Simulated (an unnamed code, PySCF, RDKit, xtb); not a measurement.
# Which structure has the formula [GeSi2H5]+?, part 2 of 2

Given the formula [GeSi2H5]+ (charge +1) and nothing else, which arrangement of the atoms is the most stable in the gas at 298.15 K, and what are its properties?

xtb, the unnamed code and PySCF; isolated molecules. The steps go on from the part before.

### Step 11. c494a at CCSD(T)/def2-TZVP

File input.yaml:

```yaml
crystal:
  periodic: [false, false, false]
  atoms:
    - symbol: Ge
      position_ang: [0.718036, -0.872438, 0.169645]
    - symbol: Si
      position_ang: [-1.535358, -1.812746, 0.708062]
    - symbol: Si
      position_ang: [-0.862291, -1.387358, -1.698290]
    - symbol: H
      position_ang: [-1.657476, -3.269209, 1.039072]
    - symbol: H
      position_ang: [-2.617530, -0.897034, 1.193915]
    - symbol: H
      position_ang: [-1.626245, -0.267299, -2.336730]
    - symbol: H
      position_ang: [-2.209837, -1.983723, -0.845737]
    - symbol: H
      position_ang: [-0.675645, -2.643085, -2.494509]
basis:
  gaussian: {orbitals: def2-TZVP}
total_charge: 1
correlation: {method: ccsd_t, frozen_orbitals: {Ge: 9, Si: 5, H: 0}}
```

Run with:

```bash
$ dft run input.yaml --threads 2 --pin off --max-ram 4350MiB --events-out events.jsonl --progress --plain --runs-dir runs
```

Output, cut to the lines that bear on the results:

```text
Warning: RAYON_NUM_THREADS=2 ignored (pool sized by the plan → 2); use --threads N
Functional definition: HF
  name "HF"
[...]
1018 factors; integrals over basis functions are off by at most 1.1e-3 eV
[...]
mean field -72269.57180015 eV, -2655.8577775803 hartree, gradient 3.2e-6 eV, S^2 0.000000; 0 other end points of the search recorded, 0 dependent functions left out
19 core orbitals not correlated: weight in the atoms' cores, before any rotation towards them, 1.000 or more for the frozen orbitals, at most 0.000 for the correlated occupied ones
reference -72269.57180015 eV, -2655.8577775803 hartree; 13, 13 occupied and 120, 120 virtual orbitals, 1018 factors
second order -12.12822931 eV of doubles, -0.00000000 eV of singles
cycle   1  -12.83720112 eV  change   -7.1e-1 eV  update   1.0e-1
[...]
cycle   9  -13.43346820 eV  change    1.2e-5 eV  update   2.4e-5
perturbative correction -0.56224750 eV, -0.0206622147 hartree
Total energy: -72283.56751585 eV, -2656.3721106457 hartree
```

It took 20 s on 2 threads of Intel Xeon Platinum 8259CL at 2.50GHz (Skylake/Cascade Lake), shared host; peak memory 0.94 GiB.

For c311ar, c611 the log finds that unrestricted Hartree-Fock orbitals lie lower, a sign to watch the closed-shell reference there.

### Step 12. Putting it together

Energies in kcal/mol from c311ar; G adds the thermal terms to the CCSD(T)/def2-TZVP energy.

```
 label                   SMILES     spin  PBE-D3(BJ)/def2-SVP  HF/def2-TZVP  MP2/def2-TZVP  CCSD(T)/def2-TZVP    G  share at equilibrium     T1
c311ar  [H]1[SiH2][SiH2][Ge]1 ‡  singlet                  0.0           0.0            0.0                0.0  0.0                55.0 %  0.016
 c494a  [H]1[SiH2][Ge][SiH2]1 ‡  singlet                  0.1           1.3           -1.5               -0.6  0.1                42.9 %  0.015
  c611   [SiH3][SiH]1[H][Ge]1 ‡  singlet                  5.0           1.9            4.7                4.1  2.0                 2.0 %  0.016
```

‡ marks the bonded skeleton alone, with all bonds drawn single: no Lewis structure was assigned that passes a check against the bond lengths.

Lowest found: c311ar, `[H]1[SiH2][SiH2][Ge]1` ‡, a singlet of point group Cs. Bond lengths: Ge1–Si3 2.520 Å, Si2–Si3 2.300 Å, Si2–H4 1.497 Å, Si2–H5 1.497 Å, Si3–H6 1.497 Å, Si3–H7 1.497 Å. Angles: Ge1–Si3–Si2 73.5°, Ge1–Si3–H6 112.1°, Ge1–Si3–H7 112.0°, Si2–Si3–H6 116.0°, Si2–Si3–H7 116.0°, Si3–Si2–H4 120.1°, Si3–Si2–H5 120.1°, H6–Si3–H7 118.6°, H4–Si2–H5 118.0°. A long bond or contact: Si2–H8 1.711 Å. H8 bridges Si2 and Ge1 (1.711 and 1.822 Å).

```xyz
8

Ge   -0.8154   -2.4989   -2.4077
Si   -2.2403   -1.8019    0.0076
Si   -0.1210   -1.0452   -0.4696
H    -3.4284   -0.9371   -0.2781
H    -2.4313   -2.9865    0.9029
H    -0.0106    0.3959   -0.8589
H     0.9895   -1.6602    0.3237
H    -2.3516   -2.6944   -1.4474
```

‡ marks the bonded skeleton alone, with all bonds drawn single: no Lewis structure was assigned that passes a check against the bond lengths.

### Step 13. Density, orbitals and dipole (PBE0/def2-TZVPD)

File input.yaml:

```yaml
crystal:
  periodic: [false, false, false]
  atoms:
    - {symbol: Ge, position_ang: [-0.815403, -2.498881, -2.407674]}
    - {symbol: Si, position_ang: [-2.240299, -1.801938, 0.007617]}
    - {symbol: Si, position_ang: [-0.120956, -1.045227, -0.469550]}
    - {symbol: H, position_ang: [-3.428432, -0.937103, -0.278052]}
    - {symbol: H, position_ang: [-2.431255, -2.986521, 0.902874]}
    - {symbol: H, position_ang: [-0.010589, 0.395859, -0.858945]}
    - {symbol: H, position_ang: [0.989516, -1.660243, 0.323653]}
    - {symbol: H, position_ang: [-2.351618, -2.694416, -1.447399]}
basis:
  gaussian:
    orbitals: def2-TZVPD
total_charge: 1
hamiltonian:
  xc: pbe0
output: {forces: true, orbitals: {seedname: orbitals}}
```

Run with:

```bash
$ dft run input.yaml --threads 2 --pin off --max-ram 4350MiB --events-out events.jsonl --progress --plain --runs-dir runs
```

Output, cut to the lines that bear on the results:

```text
Warning: RAYON_NUM_THREADS=2 ignored (pool sized by the plan → 2); use --threads N
Functional definition: PBE0
  name "PBE0"
[...]
1273 factors; their error is unknown
[...]
mean field -72332.86719027 eV, -2658.1838402641 hartree, gradient 2.1e-5 eV, S^2 0.000000; 0 other end points of the search recorded, 0 dependent functions left out
[...]
reference -72332.86722488 eV, -2658.1838415361 hartree; 32, 32 occupied and 153, 153 virtual orbitals, 1273 factors
[...]
Atom 3 at    -3.428432    -0.937103    -0.278052 Å, force     0.256539    -0.198935     0.081406 eV/Å
Atom 4 at    -2.431255    -2.986521     0.902874 Å, force     0.026614     0.273469    -0.191065 eV/Å
Atom 5 at    -0.010589     0.395859    -0.858945 Å, force    -0.021329    -0.320331     0.089280 eV/Å
Atom 6 at     0.989516    -1.660243     0.323653 Å, force    -0.245525     0.140822    -0.175553 eV/Å
Atom 7 at    -2.351618    -2.694416    -1.447399 Å, force     0.098290     0.102755     0.095156 eV/Å
Dipole moment:    -0.062440     0.050900     0.141136 e Å
```

It took 6.6 s on 2 threads of Intel Xeon Platinum 8259CL at 2.50GHz (Skylake/Cascade Lake), shared host; peak memory 0.54 GiB.

### Step 14. Frequencies after a tight-binding relaxation (GFN2-xTB)

File start.xyz:

```xyz
8
c311ar
Ge    -0.815403    -2.498881    -2.407674
Si    -2.240299    -1.801938     0.007617
Si    -0.120956    -1.045227    -0.469550
H     -3.428432    -0.937103    -0.278052
H     -2.431255    -2.986521     0.902874
H     -0.010589     0.395859    -0.858945
H      0.989516    -1.660243     0.323653
H     -2.351618    -2.694416    -1.447399
```

Run with:

```bash
$ xtb start.xyz --gfn 2 --ohess tight --chrg 1
```

Output, cut to the lines that bear on the results:

```text
[...]
         ::                     SUMMARY                     ::
         :::::::::::::::::::::::::::::::::::::::::::::::::::::
         :: total energy              -7.484258016177 Eh    ::
         :: gradient norm              0.000230175918 Eh/a0 ::
         :: HOMO-LUMO gap              1.747002540871 eV    ::
         ::.................................................::
         :: SCC energy                -7.525471513164 Eh    ::
         :: -> isotropic ES            0.089553160216 Eh    ::
         :: -> anisotropic ES         -0.014963121639 Eh    ::
         :: -> anisotropic XC         -0.010555533601 Eh    ::
         :: -> dispersion             -0.005083013856 Eh    ::
         :: repulsion energy           0.041213496987 Eh    ::
         :: add. restraining           0.000000000000 Eh    ::
         :: total charge               1.000000000000 e     ::
         :::::::::::::::::::::::::::::::::::::::::::::::::::::
[...]
          | TOTAL ENERGY               -7.484258016177 Eh   |
          | TOTAL ENTHALPY             -7.440627954911 Eh   |
          | TOTAL FREE ENERGY          -7.482733955536 Eh   |
          | GRADIENT NORM               0.000230186811 Eh/α |
[...]
```

### Step 15. Electronic excitations (TD-B3LYP/def2-SVPD)

An in-house driver calls PySCF's response routines at TD-B3LYP/def2-SVPD; it has no typed input.

Output:

```text
coarse grid: 32600 points
cycle   1  E = -2658.2766542400  dE = -4.603e-01  |g| = 4.437e-01  |ddm| = 2.914e+00
cycle   2  E = -2658.2641463324  dE =  1.251e-02  |g| = 5.404e-01  |ddm| = 1.634e+00
cycle   3  E = -2658.3212637642  dE = -5.712e-02  |g| = 3.747e-02  |ddm| = 9.401e-01
cycle   4  E = -2658.3216725448  dE = -4.088e-04  |g| = 1.978e-02  |ddm| = 1.241e-01
cycle   5  E = -2658.3218499144  dE = -1.774e-04  |g| = 2.981e-03  |ddm| = 4.753e-02
cycle   6  E = -2658.3218542794  dE = -4.365e-06  |g| = 8.039e-04  |ddm| = 9.753e-03
final grid: 63752 points
cycle   7  E = -2658.3218080503  dE =  1.115e-07  |g| = 9.583e-04  |ddm| = 4.378e-03
cycle   8  E = -2658.3218077928  dE =  2.574e-07  |g| = 1.209e-03  |ddm| = 4.902e-03
cycle   9  E = -2658.3218085169  dE = -7.240e-07  |g| = 6.065e-05  |ddm| = 2.713e-03
cycle  10  E = -2658.3218085182  dE = -1.329e-09  |g| = 1.000e-05  |ddm| = 1.405e-04
cycle  11  E = -2658.3218085182  dE = -3.001e-11  |g| = 2.174e-06  |ddm| = 2.331e-05
converged SCF energy = -2658.3218085182

Static polarisability (au): isotropic 86.687, principal 65.194 90.918 103.949

Singlet excitations
state   eV       nm        f      main configurations
  1   1.4540    852.7   0.00089   H->L 1.00
  2   3.7478    330.8   0.00641   H->L+1 0.99
  3   3.9090    317.2   0.00077   H-1->L 0.98
  4   4.5152    274.6   0.00526   H-2->L 0.96
  5   4.7264    262.3   0.00841   H-3->L 0.98
  6   5.3077    233.6   0.02437   H-4->L 0.49, H->L+2 0.48
  7   5.4955    225.6   0.05343   H-4->L 0.47, H->L+2 0.37
  8   5.7958    213.9   0.00001   H->L+4 0.98

Triplet excitations (Tamm-Dancoff, eV): 0.9119 3.2293 3.6863
```

The roots found:

```
excited state  energy (eV)  strength
            1        1.454    0.0009
            2        3.748    0.0064
            3        3.909    0.0008
            4        4.515    0.0053
            5        4.726    0.0084
            6        5.308    0.0244
            7        5.495    0.0534
            8        5.796    0.0000
```

### Step 16. NMR shieldings (GIAO PBE0/pcSseg-1)

An in-house driver calls PySCF's response routines at GIAO PBE0/pcSseg-1; it has no typed input.

Output:

```text
coarse grid: 32600 points
cycle   1  E = -2657.8493068807  dE = -5.224e-01  |g| = 8.590e-01  |ddm| = 2.657e+00
cycle   2  E = -2657.8323852463  dE =  1.692e-02  |g| = 8.794e-01  |ddm| = 1.676e+00
cycle   3  E = -2657.9172867262  dE = -8.490e-02  |g| = 8.104e-02  |ddm| = 8.749e-01
cycle   4  E = -2657.9183198526  dE = -1.033e-03  |g| = 2.922e-02  |ddm| = 1.397e-01
cycle   5  E = -2657.9186284752  dE = -3.086e-04  |g| = 2.775e-03  |ddm| = 4.664e-02
cycle   6  E = -2657.9186318676  dE = -3.392e-06  |g| = 1.043e-03  |ddm| = 7.620e-03
final grid: 63752 points
cycle   7  E = -2657.9186185854  dE =  1.410e-07  |g| = 1.275e-03  |ddm| = 4.174e-03
cycle   8  E = -2657.9186182719  dE =  3.135e-07  |g| = 1.683e-03  |ddm| = 4.765e-03
cycle   9  E = -2657.9186192091  dE = -9.371e-07  |g| = 9.235e-05  |ddm| = 2.513e-03
cycle  10  E = -2657.9186192114  dE = -2.389e-09  |g| = 1.741e-05  |ddm| = 1.469e-04
cycle  11  E = -2657.9186192115  dE = -5.593e-11  |g| = 1.960e-06  |ddm| = 2.117e-05
converged SCF energy = -2657.9186192115

GIAO shielding tensors (ppm)
atom      isotropic    diamagn.    paramagn.     s11        s22        s33       span
  0 Ge    -737.581    2757.378   -3494.959  -5480.028   1395.346   1871.939   7351.966
  1 Si     445.549     878.916    -433.368    340.978    423.371    572.297    231.319
  2 Si     463.611     879.437    -415.826    339.900    455.844    595.089    255.188
  3 H       25.750      26.407      -0.657     21.266     22.692     33.292     12.025
  4 H       25.748      26.043      -0.295     21.266     22.691     33.287     12.021
  5 H       27.361      26.192       1.170     22.673     24.307     35.104     12.431
  6 H       27.363      26.131       1.232     22.674     24.309     35.107     12.433
  7 H       17.480      23.677      -6.197     -0.908     25.099     28.248     29.156
```

Isotropic shieldings (absolute, not shifts):

```
atoms  shielding (ppm)
  Ge1           -737.6
  Si2            445.5
  Si3            463.6
   H4            25.75
   H5            25.75
   H6            27.36
   H7            27.36
   H8            17.48
```

### Step 17. One electron fewer at the same geometry (PBE0/def2-TZVPD)

File input.yaml:

```yaml
crystal:
  periodic: [false, false, false]
  atoms:
    - symbol: Ge
      position_ang: [-0.815403, -2.498881, -2.407674]
    - symbol: Si
      position_ang: [-2.240299, -1.801938, 0.007617]
    - symbol: Si
      position_ang: [-0.120956, -1.045227, -0.469550]
    - symbol: H
      position_ang: [-3.428432, -0.937103, -0.278052]
    - symbol: H
      position_ang: [-2.431255, -2.986521, 0.902874]
    - symbol: H
      position_ang: [-0.010589, 0.395859, -0.858945]
    - symbol: H
      position_ang: [0.989516, -1.660243, 0.323653]
    - symbol: H
      position_ang: [-2.351618, -2.694416, -1.447399]
basis:
  gaussian:
    orbitals: def2-TZVPD
total_charge: 2
magnetization:
  spin_polarized: true
  initial_magnetization: 1
hamiltonian:
  xc: {name: PBE0}
```

Run with:

```bash
$ dft run input.yaml --threads 2 --pin off --max-ram 4350MiB --events-out events.jsonl --progress --plain --runs-dir runs
```

Output, cut to the lines that bear on the results:

```text
Warning: RAYON_NUM_THREADS=2 ignored (pool sized by the plan → 2); use --threads N
Functional definition: PBE0
  name "PBE0"
[...]
1273 factors; their error is unknown
[...]
mean field -72319.18935064 eV, -2657.6811889289 hartree, gradient 3.1e-5 eV, S^2 0.760350; 0 other end points of the search recorded, 0 dependent functions left out
reference -72319.18938475 eV, -2657.6811901823 hartree; 32, 31 occupied and 153, 154 virtual orbitals, 1273 factors
Total energy: -72319.18938475 eV, -2657.6811901823 hartree
```

Wall time 9 s (2 threads of Intel Xeon Platinum 8259CL at 2.50GHz (Skylake/Cascade Lake), shared host); peak memory 0.7 GiB.

Difference from the parent: 13.68 eV.

### Step 18. One electron more at the same geometry (PBE0/def2-TZVPD)

Changes to input.yaml since step 17:

```diff
@@ -22,3 +22,4 @@
     orbitals: def2-TZVPD
-total_charge: 2
+scf:
+  lower_state_search: "off"
 magnetization:
@@ -27,2 +28,2 @@
 hamiltonian:
-  xc: {name: PBE0}
+  xc: pbe0
```

Run with:

```bash
$ dft run input.yaml --threads 2 --pin off --max-ram 4350MiB --events-out events.jsonl --progress --plain --runs-dir runs
```

Output, cut to the lines that bear on the results:

```text
Warning: RAYON_NUM_THREADS=2 ignored (pool sized by the plan → 2); use --threads N
Functional definition: PBE0
  name "PBE0"
[...]
1273 factors; their error is unknown
[...]
mean field -72339.90642381 eV, -2658.4425273253 hartree, gradient 7.8e-6 eV, S^2 0.754883; 0 other end points of the search recorded, 0 dependent functions left out
reference -72339.90645955 eV, -2658.4425286388 hartree; 33, 32 occupied and 152, 153 virtual orbitals, 1273 factors
Total energy: -72339.90645955 eV, -2658.4425286388 hartree
Checks for a lower state left out: stability, starts, cluster_reference, orbital_swaps, neighbouring_geometries, increment
```

Wall time 6.6 s (2 threads of Intel Xeon Platinum 8259CL at 2.50GHz (Skylake/Cascade Lake), shared host); peak memory 0.64 GiB.

Parent less the species with the added electron: 7.04 eV.

### Step 19. The triplet at the same geometry (PBE0/def2-TZVPD)

File input.yaml:

```yaml
crystal:
  periodic: [false, false, false]
  atoms:
    - {symbol: Ge, position_ang: [-0.815403, -2.498881, -2.407674]}
    - {symbol: Si, position_ang: [-2.240299, -1.801938, 0.007617]}
    - {symbol: Si, position_ang: [-0.120956, -1.045227, -0.469550]}
    - {symbol: H, position_ang: [-3.428432, -0.937103, -0.278052]}
    - {symbol: H, position_ang: [-2.431255, -2.986521, 0.902874]}
    - {symbol: H, position_ang: [-0.010589, 0.395859, -0.858945]}
    - {symbol: H, position_ang: [0.989516, -1.660243, 0.323653]}
    - {symbol: H, position_ang: [-2.351618, -2.694416, -1.447399]}
basis:
  gaussian: {orbitals: def2-TZVPD}
total_charge: 1
magnetization: {spin_polarized: true, initial_magnetization: 2}
hamiltonian: {xc: pbe0}
```

Run with:

```bash
$ dft run input.yaml --threads 2 --pin off --max-ram 4350MiB --events-out events.jsonl --progress --plain --runs-dir runs
```

Output, cut to the lines that bear on the results:

```text
Warning: RAYON_NUM_THREADS=2 ignored (pool sized by the plan → 2); use --threads N
Functional definition: PBE0
  name "PBE0"
[...]
1273 factors; their error is unknown
[...]
mean field -72331.91612923 eV, -2658.1488894156 hartree, gradient 1.4e-5 eV, S^2 2.009804; 0 other end points of the search recorded, 0 dependent functions left out
reference -72331.91616396 eV, -2658.1488906917 hartree; 33, 31 occupied and 152, 154 virtual orbitals, 1273 factors
Total energy: -72331.91616396 eV, -2658.1488906917 hartree
```

Wall time 9.9 s (2 threads of Intel Xeon Platinum 8259CL at 2.50GHz (Skylake/Cascade Lake), shared host); peak memory 0.71 GiB.

It lies 0.95 eV above the singlet.

### Step 20. Summary of results

The summary covers parts 1 to 2.

| quantity | value |
| --- | --- |
| lowest structure found | hydrogen-bridged, singlet, Cs |
| next finalist | [H]1[SiH2][Ge][SiH2]1 ‡, singlet, 0.1 kcal/mol higher in G |
| share at equilibrium, among the finalists | 55.0 % |
| funnel | 37 starts, 27 minima at GFN2-xTB, 19 screening runs, 2 rescued, 4 relaxed, 3 ranked |
| harmonic wavenumbers, lowest and highest (PBE-D3(BJ)/def2-SVP) | 219 and 2228 cm⁻¹ |
| rotational constants, same geometry | 0.1814, 0.07923, 0.05765 cm⁻¹ |
| HOMO energy (PBE0/def2-TZVPD) | -11.77 eV |
| LUMO energy (PBE0/def2-TZVPD) | -8.81 eV |
| HOMO–LUMO gap (PBE0/def2-TZVPD) | 2.96 eV |
| lowest excitation (TD-B3LYP/def2-SVPD) | 1.45 eV (f = 0.001) |
| strongest of the states computed, same level | 5.50 eV (f = 0.053) |
| lowest triplet excitation, same level, Tamm-Dancoff | 0.91 eV |
| vertical ionisation energy | 13.68 eV |
| vertical recombination energy (electron added) | 7.04 eV |
| vertical triplet less singlet | +0.95 eV |

**Reading.** The lowest structure found is a hydrogen-bridged structure, in which H8 bridges Si2 and Ge1 (1.711 and 1.822 Å). Its margin of 0.1 kcal/mol is inside the likely error of CCSD(T)/def2-TZVP with harmonic terms (about 2 kcal/mol), so the order of the first two is not settled. The thermal terms turn the order: in electronic energy alone `[H]1[SiH2][Ge][SiH2]1` ‡ is lowest. 2 minima inside the window were never screened. The search is not exhaustive (a finite list of starts, one conformer a finalist), so a lower isomer can't be ruled out. Patterns outside the rules of the enumeration were met only by chance.

‡ marks the bonded skeleton alone, with all bonds drawn single: no Lewis structure was assigned that passes a check against the bond lengths.
